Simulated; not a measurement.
# HfGeMo: the cost of one run

Program: an electronic-structure code. Level of theory: DFT PBE, scalar-relativistic, plane waves, PAW. These are calculated values, not measurements.

1 further run of the same task is left out (it didn't finish).

### 1 The system as given

The structure is orthorhombic, space group Ama2 (No. 40). Conventional cell: a = 6.194 Å, b = 5.494 Å, c = 6.812 Å, α = 90.00°, β = 90.00°, γ = 90.00°. Hf (site symmetry m) is surrounded by 2 Ge at 2.56 Å and 2 Mo at 2.63 Å. Ge (site symmetry 2) is surrounded by 2 Hf at 2.56 Å and 3 Mo at 2.65 to 2.85 Å. Around Mo (site symmetry 2) lie 2 Hf at 2.63 Å and 3 Ge at 2.65 to 2.85 Å.

Structure file:

```cif
data_structure
_symmetry_space_group_name_H-M 'P 1'
_symmetry_Int_Tables_number 1
_cell_length_a 6.1937
_cell_length_b 4.3758
_cell_length_c 4.3758
_cell_angle_alpha 77.778
_cell_angle_beta 90.000
_cell_angle_gamma 90.000
_cell_volume 115.91
loop_
_atom_site_label
_atom_site_type_symbol
_atom_site_fract_x
_atom_site_fract_y
_atom_site_fract_z
_atom_site_occupancy
Hf1 Hf 0.25000 0.99652 0.03102 1
Hf2 Hf 0.75000 0.03102 0.99652 1
Ge1 Ge 0.00000 0.71503 0.71503 1
Ge2 Ge 0.50000 0.71503 0.71503 1
Mo1 Mo 0.00000 0.32587 0.32587 1
Mo2 Mo 0.50000 0.32587 0.32587 1
```

Recipe of the guess: random cell by space group and Wyckoff sites (Ama2, No. 40). Lengths come from tabulated atomic sizes and are only a guess.

### 2 Probe: one point on a coarse mesh

input.yaml

```yaml
crystal:
  lattice:
    - [6.19367379, 0.0, 0.0]
    - [0.0, 2.74717302, 3.40597668]
    - [0.0, -2.74717302, 3.40597668]
  atoms:
    - { symbol: Hf, position: [0.25, 0.99651832, 0.03101748] }
    - { symbol: Hf, position: [0.75, 0.03101748, 0.99651832] }
    - { symbol: Ge, position: [0.0, 0.71503298, 0.71503298] }
    - { symbol: Ge, position: [0.5, 0.71503298, 0.71503298] }
    - { symbol: Mo, position: [0.0, 0.32586722, 0.32586722] }
    - { symbol: Mo, position: [0.5, 0.32586722, 0.32586722] }
basis:
  ecutwfc: 420
kpoints:
  mp_grid: { grid: [4, 4, 4] }
hamiltonian:
  xc: pbe
scf:
  occupations: { method: gaussian, width: 0.1 }
  lower_state_search: "off"
output:
  forces: true
  stress: true
  eigenvalues: true
```

Command:

```console
dft run input.yaml --threads 1 --pin off --max-ram 2560MiB --backend cpu --events-out ev --progress --plain --runs-dir out
```

What time and memory should one allow on 1 thread of Intel Xeon Platinum 8488C (Sapphire Rapids), shared host?

About 9.9 s, with a peak of 0.5 GiB.
